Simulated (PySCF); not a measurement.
# CBrF3: the cost of one run

Computed with PySCF 2.14.0. Level: levels as typed in each script, gas phase, geometry from GFN2-xTB.

## 1. Starting geometry

SMILES `FC(F)(F)Br`, 5 atoms, charge 0, spin multiplicity 1.

Bond lengths: F1–C2 1.319 Å, C2–F3 1.319 Å, C2–F4 1.319 Å, C2–Br5 1.940 Å. Angles: F1–C2–F3 108.9°, F1–C2–F4 108.9°, F1–C2–Br5 110.1°, F3–C2–F4 108.9°, F3–C2–Br5 110.1°, F4–C2–Br5 110.1°.

As a file:

```mol
CBrF3
  3D, bonds by distance, orders not assigned

  5  4  0  0  0  0  0  0  0  0999 V2000
   -1.2712   -1.2113   -0.2587 F   0  0
   -0.8186   -0.0000    0.0000 C   0  0
   -1.2712    0.3816    1.1783 F   0  0
   -1.2712    0.8297   -0.9197 F   0  0
    1.1210    0.0000    0.0000 Br  0  0
  1  2  8  0
  2  3  8  0
  2  4  8  0
  2  5  8  0
M  END
```

## 2. Density, bond paths and surface potential (B3LYP/def2-svpd)

The input, input.py:

```python
import numpy as np
from pyscf import gto, scf, dft
from pyscf.scf import atom_ks, atom_hf
from scipy.linalg import block_diag

def solve(mol, dm0=None, hcore=None):
    mf = (dft.UKS if mol.spin else dft.RKS)(mol, xc='b3lyp')
    mf.grids.level = 3
    mf = mf.density_fit(auxbasis='def2-universal-jkfit')
    mf.conv_tol, mf.max_cycle = 1e-8, 80
    if hcore is not None:
        mf.get_hcore = lambda *args: hcore
    mf.kernel(dm0)
    if not mf.converged:
        mf = mf.newton().run(mf.mo_coeff, mf.mo_occ, max_cycle=30)
    assert mf.converged, 'SCF not converged'
    return mf

mol = gto.M(atom='''
F     -1.27124    -1.21129    -0.25866
C     -0.81857    -0.00003     0.00000
F     -1.27125     0.38165     1.17834
F     -1.27123     0.82966    -0.91969
Br     1.12100     0.00000     0.00000
''', basis='def2-svpd', charge=0, spin=0, verbose=4)
mf = solve(mol)
mf.analyze()
# spherically averaged free atoms, for the promolecule
atm = atom_ks.get_atm_nrks(mol, xc='b3lyp')
pro = block_diag(*[(atm[a[0]][2] * atm[a[0]][3]) @ atm[a[0]][2].T for a in mol._atom])
np.savez('result.npz', e=mf.e_tot, c=mf.mo_coeff, occ=mf.mo_occ, eps=mf.mo_energy, pro=pro, dip=mf.dip_moment(verbose=0), s2=mf.spin_square()[0])
```

On the command line:

```
$ OMP_NUM_THREADS=1 python input.py
```

Q: Estimate wall time and peak memory on 1 thread of Intel Xeon Platinum 8259CL at 2.50GHz (Skylake/Cascade Lake), shared host.

About 12 s, with a peak of 0.54 GiB.
